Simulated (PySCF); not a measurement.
# AsBFH₅O: geometry, NMR shifts, spin-spin couplings, electronic excitations and core binding energies, part 2 of 2

PySCF 2.14.0. Atoms count from 0. The steps go on from the part before.

## 5. TDDFT and polarisability: B3LYP/def2-SVPD

Job settings and geometry (Å):

```
{"job": {"kind": "uv", "xc": "B3LYP", "basis": "def2-SVPD", "ip": true}, "charge": 0, "multiplicity": 1}
O      1.032847    -0.934397     0.165106
B      1.965611    -0.057366    -0.243346
F      1.598106     0.831896    -1.149260
As    -1.923105     0.488936     0.572567
H      1.346192    -1.541375     0.841472
H      3.101757    -0.045131     0.168892
H     -1.401018     0.920355    -0.790066
H     -3.343927     0.947843     0.249756
H     -2.206914    -0.927015     0.088253
```

Level: TDDFT B3LYP/def2-SVPD, vertical, gas phase, core orbitals frozen in the response.

Standard output:

```text
coarse grid: 35352 points
cycle   1  E = -2438.4286788107  dE = -6.134e-01  |g| = 7.540e-01  |ddm| = 3.368e+00
cycle   2  E = -2438.2542832065  dE =  1.744e-01  |g| = 1.232e+00  |ddm| = 1.601e+00
cycle   3  E = -2438.5266381775  dE = -2.724e-01  |g| = 9.341e-02  |ddm| = 9.584e-01
cycle   4  E = -2438.5278621582  dE = -1.224e-03  |g| = 4.539e-02  |ddm| = 1.103e-01
cycle   5  E = -2438.5281676410  dE = -3.055e-04  |g| = 1.264e-02  |ddm| = 3.759e-02
cycle   6  E = -2438.5281918866  dE = -2.425e-05  |g| = 1.673e-03  |ddm| = 1.132e-02
cycle   7  E = -2438.5281923511  dE = -4.645e-07  |g| = 3.174e-04  |ddm| = 2.755e-03
final grid: 73960 points
cycle   8  E = -2438.5280518640  dE = -2.792e-08  |g| = 3.773e-04  |ddm| = 2.761e-03
cycle   9  E = -2438.5280518469  dE =  1.708e-08  |g| = 5.064e-04  |ddm| = 1.198e-03
cycle  10  E = -2438.5280518869  dE = -3.997e-08  |g| = 7.263e-05  |ddm| = 5.887e-04
cycle  11  E = -2438.5280518879  dE = -9.568e-10  |g| = 7.310e-06  |ddm| = 8.028e-05
converged SCF energy = -2438.5280518879

Static polarisability (au): isotropic 56.093, principal 50.799 55.539 61.943

Singlet excitations
state   eV       nm        f      main configurations
  1   6.3092    196.5   0.06928   H->L 0.91
  2   6.4605    191.9   0.00369   H->L+1 0.95
  3   6.8479    181.1   0.08015   H->L+2 0.93
  4   7.0697    175.4   0.06157   H->L+3 0.94
  5   7.4694    166.0   0.08225   H->L+4 0.93
  6   7.8753    157.4   0.00345   H->L+5 0.97
  7   8.1650    151.8   0.01921   H-1->L+1 0.59, H-3->L+1 0.38
  8   8.4745    146.3   0.04955   H-1->L 0.84, H-3->L 0.10
  9   8.5785    144.5   0.02044   H->L+6 0.97
 10   8.7160    142.2   0.03717   H-2->L 0.95

Triplet excitations (Tamm-Dancoff, eV): 5.8254 5.9210 6.1204 6.4685
Vertical ionisation energy (delta-SCF) = 10.0751 eV
```

It took 22 s on 1 thread, shared host.

The orbitals next to the gap, with their largest atomic shares:

```tsv
orbital	eV	atoms
HOMO−3	-10.01	B1 21 %, O0 19 %, H5 18 %
HOMO−2	-9.74	As3 48 %, H8 28 %, H6 20 %
HOMO−1	-9.55	As3 34 %, H7 21 %, O0 12 %
HOMO	-7.33	As3 69 %, H7 10 %, H6 10 %
LUMO	-0.27	B1 33 %, O0 25 %, H4 19 %
LUMO+1	-0.19	B1 45 %, O0 22 %, F2 16 %
LUMO+2	0.39	As3 51 %, H8 14 %, H6 12 %
```

With each of the 10 states as a Gaussian band of 0.4 eV half-width at 1/e, the curve within the window shown has maxima at 177 nm (ε 6,200), 146 nm (ε 4,300) L/(mol cm). Beyond the last state computed it falls off for lack of states. The curve at chosen wavelengths:

| nm | ε (L/mol/cm) |
| --- | --- |
| 138 | 1437 |
| 141 | 2958 |
| 144 | 4148 |
| 147 | 4242 |
| 151 | 3069 |
| 154 | 2219 |
| 157 | 2014 |
| 160 | 2545 |
| 163 | 3516 |
| 166 | 4496 |
| 170 | 5450 |
| 173 | 5930 |
| 176 | 6206 |
| 179 | 6179 |
| 182 | 5819 |
| 185 | 5262 |
| 189 | 4550 |
| 192 | 4149 |
| 195 | 3795 |
| 198 | 3382 |
| 201 | 2857 |
| 204 | 2251 |
| 208 | 1457 |
| 211 | 963 |
| 214 | 593 |
| 217 | 342 |

Further results of this job:

```tsv
property	computed
dipole moment (D)	2.42
polarisability (Å³)	8.31
HOMO–LUMO gap (eV)	7.06
−ε(HOMO) (eV)	7.32
```

## 6. NMR shieldings: KT2/pcSseg-2

Same as in step 5 but for these lines:

```diff
@@ -1,2 +1,2 @@
-{"job": {"kind": "uv", "xc": "B3LYP", "basis": "def2-SVPD", "ip": true}, "charge": 0, "multiplicity": 1}
+{"job": {"kind": "nmr", "xc": "KT2", "basis": "pcSseg-2", "pop": false}, "charge": 0, "multiplicity": 1}
 O      1.032847    -0.934397     0.165106
```

Method: GIAO KT2/pcSseg-2 NMR shielding, non-relativistic, gas phase.

Standard output:

```text
coarse grid: 35352 points
cycle   1  E = -2450.6465059093  dE = -6.123e-01  |g| = 1.065e+00  |ddm| = 1.884e+00
cycle   2  E = -2450.1404702703  dE =  5.060e-01  |g| = 1.900e+00  |ddm| = 1.434e+00
cycle   3  E = -2450.7899089439  dE = -6.494e-01  |g| = 2.376e-01  |ddm| = 1.139e+00
cycle   4  E = -2450.7982015536  dE = -8.293e-03  |g| = 1.381e-01  |ddm| = 1.780e-01
cycle   5  E = -2450.8010935993  dE = -2.892e-03  |g| = 3.966e-02  |ddm| = 7.024e-02
cycle   6  E = -2450.8013352986  dE = -2.417e-04  |g| = 5.537e-03  |ddm| = 2.019e-02
cycle   7  E = -2450.8013408338  dE = -5.535e-06  |g| = 1.408e-03  |ddm| = 4.908e-03
final grid: 73960 points
cycle   8  E = -2450.8011995299  dE =  2.972e-07  |g| = 1.821e-03  |ddm| = 3.142e-03
cycle   9  E = -2450.8011982974  dE =  1.232e-06  |g| = 2.898e-03  |ddm| = 3.923e-03
cycle  10  E = -2450.8012005229  dE = -2.225e-06  |g| = 5.180e-04  |ddm| = 2.201e-03
cycle  11  E = -2450.8012005791  dE = -5.618e-08  |g| = 6.756e-05  |ddm| = 3.111e-04
cycle  12  E = -2450.8012005800  dE = -9.031e-10  |g| = 2.400e-05  |ddm| = 4.869e-05
converged SCF energy = -2450.8012005800

GIAO shielding tensors (ppm)
atom      isotropic    diamagn.    paramagn.     s11        s22        s33       span
  0 O      166.800     387.757    -220.958     -1.132    245.544    255.986    257.119
  1 B       75.747     194.268    -118.521     57.370     82.216     87.655     30.285
  2 F      238.208     469.013    -230.804     70.026    277.078    367.522    297.496
  3 As    1913.605    2881.323    -967.718   1817.534   1950.018   1973.264    155.729
  4 H       26.638      31.501      -4.863     22.180     24.089     33.646     11.466
  5 H       26.495      26.936      -0.440     23.719     25.466     30.301      6.582
  6 H       28.650      29.810      -1.160     21.616     24.655     39.678     18.062
  7 H       28.955      28.137       0.818     22.268     23.365     41.231     18.963
  8 H       28.943      29.337      -0.394     22.118     24.787     39.925     17.807
```

Run time: 27 s. Hardware: 1 thread, shared host.

Key values: δ O0 157.6, B1 22.5, F2 -101.9, As3 14, H5 4.68, H4 4.54 ppm.

## 7. Core-electron binding energies: SCAN, X2C

Same as in step 6 but for these lines:

```diff
@@ -1,2 +1,2 @@
-{"job": {"kind": "nmr", "xc": "KT2", "basis": "pcSseg-2", "pop": false}, "charge": 0, "multiplicity": 1}
+{"job": {"kind": "xps"}, "charge": 0, "multiplicity": 1}
 O      1.032847    -0.934397     0.165106
```

Method: delta-SCF UKS SCAN, pcX-2 on the ionised atom, pcseg-1 elsewhere, spin-free X2C.

Standard output:

```text
ground state, core basis on atom 0 (O), 125 functions
  cycle   1  E = -2458.40479131  |g| = 8.11e-01
  cycle   2  E = -2458.13072488  |g| = 1.47e+00
  cycle   3  E = -2458.50994082  |g| = 1.37e-01
  cycle   4  E = -2458.51276241  |g| = 7.98e-02
  cycle   5  E = -2458.51372008  |g| = 1.46e-02
  cycle   6  E = -2458.51375841  |g| = 3.96e-03
  cycle   7  E = -2458.51376027  |g| = 1.32e-03
  cycle   8  E = -2458.51375929  |g| = 3.11e-04
  E(ground) = -2458.41164360 Eh
hole in O 1s of atom 0
  cycle   1  E = -2437.87148048  |g| = 2.21e+00
  cycle   2  E = -2435.94101332  |g| = 2.47e+00
  cycle   3  E = -2438.44743450  |g| = 6.99e-01
  cycle   4  E = -2438.61252011  |g| = 3.94e-01
  cycle   5  E = -2438.65565676  |g| = 1.79e-01
  cycle   6  E = -2438.66503488  |g| = 4.56e-02
  cycle   7  E = -2438.66621927  |g| = 9.37e-03
  cycle   8  E = -2438.66628508  |g| = 1.58e-03
  cycle   9  E = -2438.66628643  |g| = 6.40e-04
  cycle  10  E = -2438.66628721  |g| = 1.91e-04
  E(ion) = -2438.56530636 Eh   <S^2> = 0.7610   hole on atom = 1.000   binding energy = 540.046 eV
ground state, core basis on atom 1 (B), 125 functions
  cycle   1  E = -2458.48279362  |g| = 8.88e-02
  cycle   2  E = -2458.48059626  |g| = 1.34e-01
  cycle   3  E = -2458.48386116  |g| = 1.57e-02
  cycle   4  E = -2458.48389182  |g| = 9.18e-03
  cycle   5  E = -2458.48390566  |g| = 2.23e-03
  cycle   6  E = -2458.48390546  |g| = 2.16e-04
  E(ground) = -2458.38552329 Eh
hole in B 1s of atom 1
  cycle   1  E = -2450.80367809  |g| = 1.16e+00
  cycle   2  E = -2449.22082406  |g| = 1.75e+00
  cycle   3  E = -2451.03959781  |g| = 4.52e-01
  cycle   4  E = -2451.15547625  |g| = 1.54e-01
  cycle   5  E = -2450.97172892  |g| = 4.26e-01
  cycle   6  E = -2451.16347852  |g| = 1.09e-01
  cycle   7  E = -2451.03820583  |g| = 3.21e-01
  cycle   8  E = -2451.13851377  |g| = 1.84e-01
  cycle   9  E = -2451.14122117  |g| = 1.78e-01
  cycle  10  E = -2451.06729824  |g| = 2.82e-01
  cycle  11  E = -2451.08093996  |g| = 2.68e-01
  cycle  12  E = -2451.11001031  |g| = 2.31e-01
  cycle  13  E = -2451.15840447  |g| = 1.30e-01
  cycle  14  E = -2451.14918497  |g| = 1.58e-01
  cycle  15  E = -2451.16805497  |g| = 9.33e-02
  cycle  16  E = -2451.17790030  |g| = 1.27e-02
  cycle  17  E = -2451.16812035  |g| = 9.22e-02
  cycle  18  E = -2451.17780429  |g| = 1.34e-02
  cycle  19  E = -2451.17803805  |g| = 3.91e-03
  cycle  20  E = -2451.17800799  |g| = 6.34e-03
  cycle  21  E = -2451.17805014  |g| = 1.41e-03
  cycle  22  E = -2451.17805186  |g| = 2.98e-04
  E(ion) = -2451.08052445 Eh   <S^2> = 1.0422   hole on atom = 1.000   binding energy = 198.779 eV
ground state, core basis on atom 2 (F), 125 functions
  cycle   1  E = -2458.52871055  |g| = 1.23e-01
  cycle   2  E = -2458.52801313  |g| = 8.73e-02
  cycle   3  E = -2458.52840127  |g| = 6.81e-02
  cycle   4  E = -2458.52900728  |g| = 5.77e-03
  cycle   5  E = -2458.52901443  |g| = 1.09e-03
  cycle   6  E = -2458.52901396  |g| = 1.64e-04
  E(ground) = -2458.43195064 Eh
hole in F 1s of atom 2
  cycle   1  E = -2432.17087762  |g| = 2.58e+00
  cycle   2  E = -2432.17791461  |g| = 2.07e+00
  cycle   3  E = -2432.99204033  |g| = 3.95e-01
  cycle   4  E = -2432.96896473  |g| = 4.35e-01
  cycle   5  E = -2433.04305689  |g| = 3.13e-02
  cycle   6  E = -2433.04346101  |g| = 8.61e-03
  cycle   7  E = -2433.04350570  |g| = 2.71e-03
  cycle   8  E = -2433.04351067  |g| = 7.39e-04
  cycle   9  E = -2433.04351056  |g| = 2.29e-04
  E(ion) = -2432.95284515 Eh   <S^2> = 0.7563   hole on atom = 1.000   binding energy = 693.322 eV
```

Wall time 20 s (1 thread, shared host).

The holes in one table. −ε is the ground-state orbital energy:

```tsv
hole	stands for	ΔSCF (eV)	−ε (eV)	⟨S²⟩
O1s on O0	O0	540.05	517.7	0.761
B1s on B1	B1	198.78 (doubtful)	182.1	1.042
F1s on F2	F2	693.32	666.8	0.756
```

Doubtful: the ion did not converge, its hole moved, or its ⟨S²⟩ is well above 0.75.

## 8. Comparing the runs: NMR shifts

Shifts (ppm) of some atoms, chosen among heavy atoms and hydrogens apart, with basis size and wall time:

```tsv
run	H5	H6	H8	O0	B1	F2	As3	functions	time
PBE0/pcSseg-1	4.46	2.73	2.40	158.7	25.3	-71.1	16	117	7.6 s
KT2/pcSseg-2	4.68	2.53	2.23	157.6	22.5	-101.9	14	241	27 s
```

## 9. What came out

The summary covers parts 1 to 2.

```
                                            quantity                             value
                                         point group                                C1
                rotational constants (main isotopes)              9.66, 1.24, 1.12 GHz
               1H shifts against TMS (PBE0/pcSseg-1)  4.69, 4.46, 2.73, 2.40, 2.32 ppm
              17O shifts against H2O (PBE0/pcSseg-1)                         158.7 ppm
         11B shifts against BF3·OEt2 (PBE0/pcSseg-1)                          25.3 ppm
            19F shifts against CFCl3 (PBE0/pcSseg-1)                         -71.1 ppm
            75As shifts against AsH3 (PBE0/pcSseg-1)                            16 ppm
largest coupling of the table (B3LYP/pcSseg-1+pcJ-1)           1J(B,H) B1–H5, 186.9 Hz
                    lowest singlet (B3LYP/def2-SVPD)       6.31 eV (197 nm), f = 0.069
            brightest single state of those computed       state 5, 7.47 eV, f = 0.082
                                      lowest triplet                           5.83 eV
                   vertical ionisation energy (ΔSCF)                          10.08 eV
                    O1s binding energies, SCAN/pcX-2                      O0 540.05 eV
                    F1s binding energies, SCAN/pcX-2                      F2 693.32 eV
                            range of the shift of F2               -101.9 to -71.1 ppm
```

In words: No frequency check was run at this level, so the end point may be a saddle. The structure rearranged or came apart on optimisation; the results belong to the end geometry, not to the formula as drawn. Shifts at one fixed geometry are not the observed spectrum, which averages over the motion. At PBE0/pcSseg-1: The widest tensor belongs to F2: span 314 ppm, with a paramagnetic part of -222 ppm. Of the pairs tabulated at B3LYP/pcSseg-1+pcJ-1, B1–H5 couples most strongly (186.9 Hz; Fermi contact 186.5 Hz). The lowest singlet, at 6.31 eV, is HOMO→LUMO 0.91 and is bright; of the 10 states computed, the strongest absorption comes from state 5 at 7.47 eV (the last state computed is bright too, and its partners may lie past the list). The lowest triplet lies 0.48 eV below the lowest singlet (triplets in Tamm-Dancoff, singlets in full TDDFT). The orbital energy would give 7.32 eV for ionisation, ΔSCF gives 10.08 eV. Across the 2 runs the shift of F2 moves most, between -101.9 (KT2/pcSseg-2) and -71.1 ppm (PBE0/pcSseg-1). Spin-orbit coupling is left out, which matters for shieldings and couplings at and beside the heavy atoms.
